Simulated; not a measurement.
# Ca2Mg3Si: a trial structure relaxed, part 2 of 2

Aim: relax Ca2Mg3Si from this start, ZrCo3B2 type (P6/mmm, No. 191), and see where it ends.

DFT PBE, scalar-relativistic, plane waves, PAW. The steps go on from the part before.

## (4) Full relaxation

File input.yaml:

```yaml
crystal:
  lattice:
    - [5.8776095605, 0.0, 0.0]
    - [-2.9388047803, 5.0901591929, 0.0]
    - [0.0, 0.0, 5.8071809931]
  atoms:
    - { symbol: Ca, position: [0.3333333333, 0.6666666667, 0.0] }
    - { symbol: Ca, position: [0.6666666667, 0.3333333333, 0.0] }
    - { symbol: Mg, position: [0.5, 0.0, 0.5] }
    - { symbol: Mg, position: [0.5, 0.5, 0.5] }
    - { symbol: Mg, position: [0.0, 0.5, 0.5] }
    - { symbol: Si, position: [0.0, 0.0, 0.0] }
basis:
  ecutwfc: 420
kpoints:
  mp_grid: { grid: [6, 6, 8] }
hamiltonian:
  xc: pbe
scf:
  occupations: { method: gaussian, width: 0.1 }
output:
  forces: true
  stress: true
  eigenvalues: true
relax:
  adjacent_minimum: "off"
  f_tol: 0.01
  max_steps: 80
  cell: { stress_tol: 0.05 }
```

Run with:

```console
$ dft run input.yaml --threads 1 --pin off --max-ram 2560MiB --backend cpu --events-out ev --progress --plain --runs-dir out
```

Output:

```text
Warning: RAYON_NUM_THREADS=1 ignored (pool sized by the plan → 1); use --threads N
Engine: dft, aarch64-unknown-linux-gnu
Pseudopotentials: kind: paw
Pseudopotential: Ca, paw, valence charge 10, recommended cutoff 420 eV (normal), Ca.paw
Pseudopotential: Mg, paw, valence charge 10, recommended cutoff 420 eV (normal), Mg.paw
Pseudopotential: Si, paw, valence charge 4, recommended cutoff 420 eV (normal), Si.paw
Functional definition: PBE
  parameter kappa = 0.804
  parameter beta = 0.06672455060314922
  exchange = pbe_x(kappa = kappa, mu = beta*pi^2/3)
  correlation = pbe_c(beta = beta)
Crystal: 6 atoms, lattice volume = 173.739 Å³
Basis set: ecut = 420 eV, 3379 PW (Γ), exchange–correlation on 80×80×80 points (8 copies of the dense FFT grid, shifted against one another)
Bands: 33, of which v1, the nominal top of the filled ones, is band 27 counted from 1 (26 counted from 0)
Symmetry: 24 space group operations
Space group: P6/mmm (ITA 191), of the structure as read, at distance tolerance 5.6e-5 Å
k-points: 35 of 288
Non-local potential: Ca, projectors of the file, l = 0: 3, l = 1: 2, l = 2: 2
Non-local potential: Mg, projectors of the file, l = 0: 3, l = 1: 2, l = 2: 1
Non-local potential: Si, projectors of the file, l = 0: 2, l = 1: 2, l = 2: 2
PAW form: soft (Blöchl's): semilocal exchange-correlation on the pseudo side does not see the compensation charge
PAW one-centre angular grid: Ca, 110 points (default); XC on 64 Gauss nodes
PAW one-centre angular grid: Mg, 110 points (default); XC on 64 Gauss nodes
PAW one-centre angular grid: Si, 110 points (default); XC on 64 Gauss nodes
Initial density: superposition of atomic densities (neutral atoms: chi_scale 0, normalization atom), corrected by the library's trained network
Initial wavefunctions: pseudopotential atomic-orbital guess
Functional: x = pbe(κ = 0.804, μ = 0.2195149727645171), c = pbe(β = 0.06672455060314922)
SCF iter   1: F=—  HF=-10039.341930 eV  |F-HF|=—  |Δ(HF+E_count)|=         —  Δρ=2.04e-3  dr2=2.71e-2  ethr=1.77e-3  ⟨swp⟩=8.8  Hψ=5852  notcnv=0
preconditioner: auto → Kerker (q_TF=auto, 2.245 Å⁻¹)  [metal: Δε(μ)=0.019 eV  Ē_g=3.936 eV  σ=0.100 eV  W_gap=0.11  n_scr=28 (ndim 8)  ℏωp=10.5 eV  f_vac=0.000  D(μ)=4.05/eV (n_scr^D=20)]
SCF iter   2: F=—  HF=-10039.339794 eV  |F-HF|=—  |Δ(HF+E_count)|=   2.14e-3  Δρ=1.31e-3  dr2=1.33e-2  ethr=5.02e-5  ⟨swp⟩=1.6  Hψ=1461  notcnv=0
SCF iter   3: F=—  HF=-10039.337557 eV  |F-HF|=—  |Δ(HF+E_count)|=   2.24e-3  Δρ=3.73e-4  dr2=5.36e-4  ethr=2.46e-5  ⟨swp⟩=2.0  Hψ=1344  notcnv=0  defer=1
SCF iter   4: F=—  HF=-10039.337453 eV  |F-HF|=—  |Δ(HF+E_count)|=   1.04e-4  Δρ=1.29e-4  dr2=7.91e-5  ethr=9.93e-7  ⟨swp⟩=3.0  Hψ=2162  notcnv=0  defer=1
SCF iter   5: F=—  HF=-10039.337485 eV  |F-HF|=—  |Δ(HF+E_count)|=   3.15e-5  Δρ=5.84e-5  dr2=2.01e-5  ethr=1.46e-7  ⟨swp⟩=2.0  Hψ=1280  notcnv=0  defer=1
SCF iter   6: F=—  HF=-10039.337489 eV  |F-HF|=—  |Δ(HF+E_count)|=   4.06e-6  Δρ=2.09e-5  dr2=1.88e-6  ethr=3.73e-8  ⟨swp⟩=2.0  Hψ=1372  notcnv=0  defer=2
SCF iter   7: F=—  HF=-10039.337489 eV  |F-HF|=—  |Δ(HF+E_count)|=   3.58e-7  Δρ=8.41e-6  dr2=2.81e-7  ethr=3.49e-9  ⟨swp⟩=3.0  Hψ=2052  notcnv=0  defer=2
SCF iter   8: F=-10039.337489 eV  HF=-10039.337489 eV  |F-HF|=7.28e-11  |Δ(HF+E_count)|=   1.97e-8  Δρ=2.18e-6  dr2=1.21e-8  ethr=1.85e-10  ⟨swp⟩=9.3  Hψ=4787  notcnv=0
SCF 1 converged in 8 iterations: F = -10039.337489 eV  dr2 = 1.21e-8
relax step   1: F+E_penalty+E_count = -10039.33748900 eV  Δ(F+E_penalty+E_count) = +0.000e0 eV  max|allowed force component| = 1.388e-17 eV/Å  Δτ_max = 0.0000 Å  P = +0.052 GPa  Ω = 173.739 Å³  (8 SCF iters, dr2 threshold 1.00e-7 eV, accepted)
Crystal: 6 atoms, lattice volume = 174.192 Å³
Basis set: ecut = 420 eV, 3391 PW (Γ), exchange–correlation on 80×80×80 points (8 copies of the dense FFT grid, shifted against one another)
Initial density: handed on by an earlier stage of this run
Initial wavefunctions: those handed on with the density
iter 1 solved again at ethr=6.98e-6 eV; its pass at ethr=3.10e-3 eV (dr2=3.77e-3 eV) is discarded
SCF iter   1: F=—  HF=-10039.367099 eV  |F-HF|=—  |Δ(HF+E_count)|=         —  Δρ=8.82e-4  dr2=3.81e-3  ethr=6.98e-6  ⟨swp⟩=1.8  Hψ=6503  notcnv=0
preconditioner: auto → Kerker (q_TF=auto, 2.244 Å⁻¹)  [metal: Δε(μ)=0.036 eV  Ē_g=3.954 eV  σ=0.100 eV  W_gap=0.20  n_scr=28 (ndim 8)  ℏωp=10.5 eV  f_vac=0.001  D(μ)=4.14/eV (n_scr^D=20)]
SCF iter   2: F=—  HF=-10039.366583 eV  |F-HF|=—  |Δ(HF+E_count)|=   5.16e-4  Δρ=5.09e-4  dr2=1.10e-3  ethr=6.98e-6  ⟨swp⟩=1.9  Hψ=1232  notcnv=0
SCF iter   3: F=—  HF=-10039.366427 eV  |F-HF|=—  |Δ(HF+E_count)|=   1.56e-4  Δρ=1.23e-4  dr2=5.23e-5  ethr=2.04e-6  ⟨swp⟩=2.0  Hψ=1382  notcnv=0
SCF iter   4: F=—  HF=-10039.366484 eV  |F-HF|=—  |Δ(HF+E_count)|=   5.69e-5  Δρ=2.67e-5  dr2=2.91e-6  ethr=9.68e-8  ⟨swp⟩=2.0  Hψ=1512  notcnv=0
SCF iter   5: F=-10039.366484 eV  HF=-10039.366484 eV  |F-HF|=7.01e-8  |Δ(HF+E_count)|=   1.72e-7  Δρ=9.54e-6  dr2=4.78e-7  ethr=1.11e-9  ⟨swp⟩=7.0  Hψ=4807  notcnv=0
SCF 2 converged in 5 iterations: F = -10039.366484 eV  dr2 = 4.78e-7
relax step   2: F+E_penalty+E_count = -10039.36648443 eV  Δ(F+E_penalty+E_count) = -2.900e-2 eV  max|allowed force component| = 1.812e-17 eV/Å  Δτ_max = 0.0000 Å  P = -0.048 GPa  Ω = 174.192 Å³  energy of the carried Pulay correction = -8.765e-6 eV  (5 SCF iters, dr2 threshold 6.00e-7 eV, accepted)
Crystal: 6 atoms, lattice volume = 173.543 Å³
Basis set: ecut = 420 eV, 3417 PW (Γ), exchange–correlation on 80×80×80 points (8 copies of the dense FFT grid, shifted against one another)
iter 1 solved again at ethr=5.28e-6 eV; its pass at ethr=3.10e-3 eV (dr2=2.85e-3 eV) is discarded
SCF iter   1: F=—  HF=-10039.374778 eV  |F-HF|=—  |Δ(HF+E_count)|=         —  Δρ=8.11e-4  dr2=2.82e-3  ethr=5.28e-6  ⟨swp⟩=2.1  Hψ=6198  notcnv=0
preconditioner: auto → Kerker (q_TF=auto, 2.246 Å⁻¹)  [metal: Δε(μ)=0.015 eV  Ē_g=3.968 eV  σ=0.100 eV  W_gap=0.09  n_scr=28 (ndim 8)  ℏωp=10.5 eV  f_vac=0.001  D(μ)=4.21/eV (n_scr^D=22)]
SCF iter   2: F=—  HF=-10039.374409 eV  |F-HF|=—  |Δ(HF+E_count)|=   3.69e-4  Δρ=4.89e-4  dr2=8.89e-4  ethr=5.23e-6  ⟨swp⟩=1.8  Hψ=1200  notcnv=0
SCF iter   3: F=—  HF=-10039.374281 eV  |F-HF|=—  |Δ(HF+E_count)|=   1.29e-4  Δρ=1.04e-4  dr2=2.70e-5  ethr=1.65e-6  ⟨swp⟩=2.0  Hψ=1373  notcnv=0
SCF iter   4: F=—  HF=-10039.374372 eV  |F-HF|=—  |Δ(HF+E_count)|=   9.13e-5  Δρ=2.39e-5  dr2=9.58e-7  ethr=4.99e-8  ⟨swp⟩=2.0  Hψ=1458  notcnv=0
SCF iter   5: F=-10039.374372 eV  HF=-10039.374372 eV  |F-HF|=2.42e-8  |Δ(HF+E_count)|=   1.23e-7  Δρ=7.48e-6  dr2=1.31e-7  ethr=1.11e-9  ⟨swp⟩=6.7  Hψ=4788  notcnv=0
SCF 3 converged in 5 iterations: F = -10039.374372 eV  dr2 = 1.31e-7
relax step   3: F+E_penalty+E_count = -10039.37437191 eV  Δ(F+E_penalty+E_count) = -7.887e-3 eV  max|allowed force component| = 9.252e-18 eV/Å  Δτ_max = 0.0000 Å  P = +0.065 GPa  Ω = 173.543 Å³  energy of the carried Pulay correction = +1.911e-5 eV  (5 SCF iters, dr2 threshold 6.00e-7 eV, accepted)
Crystal: 6 atoms, lattice volume = 174.018 Å³
iter 1 solved again at ethr=1.25e-7 eV; its pass at ethr=3.10e-3 eV (dr2=6.72e-5 eV) is discarded
SCF iter   1: F=—  HF=-10039.374365 eV  |F-HF|=—  |Δ(HF+E_count)|=         —  Δρ=9.02e-5  dr2=6.85e-5  ethr=1.25e-7  ⟨swp⟩=2.0  Hψ=5647  notcnv=0
preconditioner: auto → Kerker (q_TF=auto, 2.245 Å⁻¹)  [metal: Δε(μ)=0.012 eV  Ē_g=3.958 eV  σ=0.100 eV  W_gap=0.07  n_scr=28 (ndim 8)  ℏωp=10.5 eV  f_vac=0.001  D(μ)=4.20/eV (n_scr^D=20)]
SCF iter   2: F=—  HF=-10039.374453 eV  |F-HF|=—  |Δ(HF+E_count)|=   8.84e-5  Δρ=6.00e-5  dr2=3.16e-5  ethr=1.25e-7  ⟨swp⟩=1.3  Hψ=1168  notcnv=0
SCF iter   3: F=—  HF=-10039.374445 eV  |F-HF|=—  |Δ(HF+E_count)|=   8.54e-6  Δρ=1.25e-5  dr2=9.35e-7  ethr=5.84e-8  ⟨swp⟩=2.0  Hψ=1406  notcnv=0
SCF iter   4: F=—  HF=-10039.374441 eV  |F-HF|=—  |Δ(HF+E_count)|=   3.45e-6  Δρ=5.29e-6  dr2=1.27e-7  ethr=1.73e-9  ⟨swp⟩=2.0  Hψ=1447  notcnv=0
SCF iter   5: F=-10039.374441 eV  HF=-10039.374441 eV  |F-HF|=2.61e-9  |Δ(HF+E_count)|=   3.18e-8  Δρ=1.70e-6  dr2=1.22e-8  ethr=2.28e-11  ⟨swp⟩=3.3  Hψ=4394  notcnv=0
SCF 4 converged in 5 iterations: F = -10039.374441 eV  dr2 = 1.22e-8
relax step   4: F+E_penalty+E_count = -10039.37444137 eV  Δ(F+E_penalty+E_count) = -6.946e-5 eV  max|allowed force component| = 3.624e-17 eV/Å  Δτ_max = 0.0000 Å  P = -0.007 GPa  Ω = 174.018 Å³  energy of the carried Pulay correction = +2.838e-6 eV  (5 SCF iters, dr2 threshold 1.23e-8 eV, accepted)
Basis set: ecut = 420 eV, 3417 PW (Γ), exchange–correlation on 80×80×90 points (8 copies of the dense FFT grid, shifted against one another)
Initial wavefunctions: pseudopotential atomic-orbital guess (no wavefunctions were taken with the density)
iter 1 solved again at ethr=1.46e-6 eV; its pass at ethr=3.10e-3 eV (dr2=7.90e-4 eV) is discarded
SCF iter   1: F=—  HF=-10039.374424 eV  |F-HF|=—  |Δ(HF+E_count)|=         —  Δρ=3.11e-5  dr2=7.92e-8  ethr=1.46e-6  ⟨swp⟩=2.8  Hψ=8402  notcnv=0
eigensolver tolerance schedule: the retry pair's looser diagonalisation over-reported the residual by 9974.16 of it (diagonalisation noise at an unbounded share of the residual, at the tolerance the schedule requests for it); recorded, not acted on — ethr = c·dr2/N_el stays at c = 1.0e-1
preconditioner: auto → Kerker (q_TF=auto, 2.245 Å⁻¹)  [metal: Δε(μ)=0.012 eV  Ē_g=3.957 eV  σ=0.100 eV  W_gap=0.07  n_scr=28 (ndim 8)  ℏωp=10.5 eV  f_vac=0.001  D(μ)=4.21/eV (n_scr^D=20)]
SCF iter   2: F=—  HF=-10039.374473 eV  |F-HF|=—  |Δ(HF+E_count)|=   4.93e-5  Δρ=1.60e-5  dr2=2.62e-8  ethr=1.47e-10  ⟨swp⟩=3.1  Hψ=2547  notcnv=0
SCF iter   3: F=—  HF=-10039.374476 eV  |F-HF|=—  |Δ(HF+E_count)|=   3.19e-6  Δρ=8.76e-7  dr2=3.34e-9  ethr=4.86e-11  ⟨swp⟩=2.2  Hψ=1956  notcnv=0
SCF iter   4: F=—  HF=-10039.374476 eV  |F-HF|=—  |Δ(HF+E_count)|=  6.44e-10  Δρ=5.38e-7  dr2=1.15e-9  ethr=6.19e-12  ⟨swp⟩=2.3  Hψ=1522  notcnv=0
SCF iter   5: F=—  HF=-10039.374476 eV  |F-HF|=—  |Δ(HF+E_count)|=   1.54e-9  Δρ=1.66e-7  dr2=1.44e-10  ethr=2.13e-12  ⟨swp⟩=2.0  Hψ=1359  notcnv=0
SCF iter   6: F=-10039.374476 eV  HF=-10039.374476 eV  |F-HF|=0.00e0  |Δ(HF+E_count)|=  3.27e-11  Δρ=5.76e-8  dr2=1.23e-11  ethr=1.00e-12  ⟨swp⟩=5.3  Hψ=3999  notcnv=0
SCF 5 converged in 6 iterations: F = -10039.374476 eV  dr2 = 1.23e-11
relax step   5: F+E_penalty+E_count = -10039.37447614 eV  Δ(F+E_penalty+E_count) = -3.477e-5 eV  max|allowed force component| = 3.585e-17 eV/Å  Δτ_max = 0.0000 Å  P = -0.007 GPa  Ω = 174.018 Å³  stress off target by 9.33e-3 GPa  SCF on the basis re-selected at this cell (its energy is not comparable with the rows above)  (6 SCF iters)
basis re-selected at this cell: Δ(F+E_penalty+E_count) = -3.477e-5 eV, ΔP = +0.001 GPa vs the last step (what re-selecting the basis moved, of the pressure what is left beyond the Pulay correction that the steps carried, after the strain that the cell walked since its last selection, with what the two solves' SCF thresholds leave and, on support functions, any second-order correction that the steps lacked; it is no measure of the basis error at this ecutwfc). The dense FFT grid was sized anew with the basis: this SCF ran on 40×40×45 points, the steps before it on 40×40×40, so part of this shift can come from that change (see relax.cell in the input reference). This SCF's stress stands 9.33e-3 GPa from its target on what of the cell is left free (relax.cell.stress_tol is 5.00e-2 GPa) and its largest allowed force component is 3.59e-17 eV/Å (relax.f_tol is 1.00e-2 eV/Å): within both
SCF converged after 6 iterations
Free energy (F): -10039.374476 eV
Harris-Foulkes:  -10039.374476 eV  (|F-HF|=0.00e0)
Internal energy: -10039.353448 eV  (E = F + TS)
E sigma→0 (E₀):  -10039.363962 eV
Entropy (-TS):   -0.021028 eV (-3.505 meV/atom)
Fermi energy:    5.140190 eV
--- Per-component energies (eV) ---
  E_band       = -1425.365128
  E_kinetic    = 814.483917
  E_local      = -7124.509801  (includes V_loc(G=0)·N_el)
  E_nonlocal   = 441.074245
  E_hartree    = 2576.649856
  E_xc         = -411.221704
  E_vxc        = -494.142936  (∫ρ·V_xc dr)
  E_paw        = -3106.226944  (= ΣΔE_a)
  E_vpaw       = -215.570193  (= ΣTr[D̂ρ^β])
  E_aug_tail   = -0.000015  (compensation charges beyond the density's cutoff)
  E_ewald      = -3229.603002
  E_smearing   = -0.021028  (= −TS)
  E_closure    = -0.000000  (closes the sum)
  Σ components = -10039.374476   (vs F -10039.374476, Δ=0.00e0)
--- Forces (eV/Å), atoms counted from 1 ---
  atom   1  Ca     0.00000000    -0.00000000     0.00000000
  atom   2  Ca    -0.00000000     0.00000000     0.00000000
  atom   3  Mg     0.00000000     0.00000000     0.00000000
  atom   4  Mg    -0.00000000    -0.00000000     0.00000000
  atom   5  Mg    -0.00000000    -0.00000000     0.00000000
  atom   6  Si     0.00000000    -0.00000000     0.00000000
  max |Σ_I F_I| component: 6.94e-18 eV/Å
--- Stress (GPa, compression-positive) ---
       -0.009332       0.000000       0.000000
        0.000000      -0.009332       0.000000
        0.000000       0.000000      -0.001932
  P = ⅓ Tr σ = -0.0069 GPa (-0.069 kbar)
--- Band table (eV; the first three rows and the last of 35) ---
  k-point 0: bands = ["-70.9671", "-70.9613", "-70.9613", "-37.7500", "-37.7500", "-37.7379", "-37.7244", "-37.7231", "-37.7173", "-37.7173", "-37.6769", "-37.6769", "-36.4333", "-36.3830", "-17.5674", "-17.5674", "-17.4369", "-17.3768", "-17.3464", "-17.3464", "-1.9789", "0.6035", "3.4969", "3.7157", "3.7157", "3.9496", "5.3278", "5.3278", "6.1354", "6.3142", "6.3142", "7.3452", "7.3696"]
  k-point 1: bands = ["-70.9671", "-70.9613", "-70.9613", "-37.7500", "-37.7500", "-37.7379", "-37.7244", "-37.7231", "-37.7173", "-37.7173", "-37.6769", "-37.6769", "-36.4332", "-36.3830", "-17.5674", "-17.5674", "-17.4372", "-17.3769", "-17.3464", "-17.3464", "-1.9465", "0.5336", "3.5239", "3.7423", "3.7423", "4.0087", "5.2916", "5.2916", "6.1885", "6.3291", "6.3291", "6.9406", "6.9406"]
  k-point 2: bands = ["-70.9671", "-70.9613", "-70.9613", "-37.7500", "-37.7500", "-37.7379", "-37.7244", "-37.7231", "-37.7173", "-37.7173", "-37.6769", "-37.6769", "-36.4332", "-36.3830", "-17.5673", "-17.5673", "-17.4377", "-17.3770", "-17.3464", "-17.3464", "-1.8618", "0.3607", "3.6132", "3.8121", "3.8121", "4.1694", "5.2125", "5.2125", "6.1029", "6.3585", "6.3585", "6.4418", "6.4418"]
  k-point 34: bands = ["-70.9642", "-70.9642", "-70.9613", "-37.7462", "-37.7370", "-37.7370", "-37.7209", "-37.7209", "-37.7173", "-37.7070", "-37.7070", "-37.6807", "-36.4081", "-36.4081", "-17.5983", "-17.4580", "-17.4580", "-17.4077", "-17.4077", "-17.3162", "-1.3610", "1.6340", "1.6340", "2.6021", "2.8144", "2.8144", "5.8986", "5.8986", "6.3777", "6.6530", "6.6530", "6.9709", "7.0558"]
--- Relaxed structure (4 steps of the walk, 4 accepted, 1 SCFs on fresh bases) ---
  F+E_penalty+E_count = -10039.37447614 eV   max|allowed force component| = 3.585e-17 eV/Å   (the final SCF, on the basis selected at the relaxed cell)
  cell:  # Å, volume = 174.0184 Å³
    - [5.785070523134309, 2.84130123531642e-11, 0.0]
    - [-2.892535261591761, 5.010018035704637, 0.0]
    - [0.0, 0.0, 6.004090105479431]
  atoms:
    - { symbol: Ca, position: [0.33333333333333337, 0.6666666666666669, 0.0] }
    - { symbol: Ca, position: [0.6666666666666667, 0.3333333333333333, 0.0] }
    - { symbol: Mg, position: [0.5, 0.0, 0.5] }
    - { symbol: Mg, position: [0.5, 0.5000000000000001, 0.5] }
    - { symbol: Mg, position: [0.0, 0.5, 0.5] }
    - { symbol: Si, position: [-1.415089799981754e-35, -2.1020188950170482e-35, 0.0] }
```

Wall time 53 s (1 thread of Arm Neoverse V1, shared host); peak memory 0.47 GiB.

Step by step:

| step | E - E(step 1) (eV/cell) | largest force component (eV/Å) | pressure (GPa) | volume (Å³) |
| --- | --- | --- | --- | --- |
| 1 | 0.0000 | 0.0000 | 0.05 | 173.74 |
| 2 | -0.0290 | 0.0000 | -0.05 | 174.19 |
| 3 | -0.0369 | 0.0000 | 0.06 | 173.54 |
| 4 | -0.0370 | 0.0000 | -0.01 | 174.02 |
| 5 | -0.0370 | 0.0000 | -0.01 | 174.02 |

Step 1 is the start. Step 5 repeats the geometry before it on a plane-wave basis chosen anew for that cell, so its energy need not be comparable with the rows above.

|  | before | after | change |
| --- | --- | --- | --- |
| a (Å) | 5.878 | 5.785 | -1.6 % |
| b (Å) | 5.878 | 5.785 | -1.6 % |
| c (Å) | 5.807 | 6.004 | +3.4 % |
| volume (Å³/atom) | 28.96 | 29.00 | +0.2 % |
| shortest distance (Å) | 2.939 | 2.893 | -1.6 % |
| space group (0.01 Å) | P6/mmm | P6/mmm | same |

The run keeps the 24 symmetry operations of the start, so it could not have lowered the symmetry.

## (5) Results

This closing draws on all 2 parts. Changes of volume or cell count from the first structure of part 1.

Formation energies count from the elements, computed with the same settings in runs not shown here.

```
                          quantity                                                                       value
                              cell  a = 5.785 Å, b = 5.785 Å, c = 6.004 Å, α = 90.00°, β = 90.00°, γ = 120.00°
                       space group                                                            P6/mmm (No. 191)
                            volume                                                               29.00 Å³/atom
                   gap on the mesh                                                                none (metal)
formation energy from the elements                                                              +0.262 eV/atom
```

**Reading.** The space group stayed P6/mmm, and from the first guess the volume went from 24.87 to 29.00 Å³/atom. The formation energy of +0.26 eV/atom is positive, so the elements lie lower than this structure; another structure of the compound can lie lower.
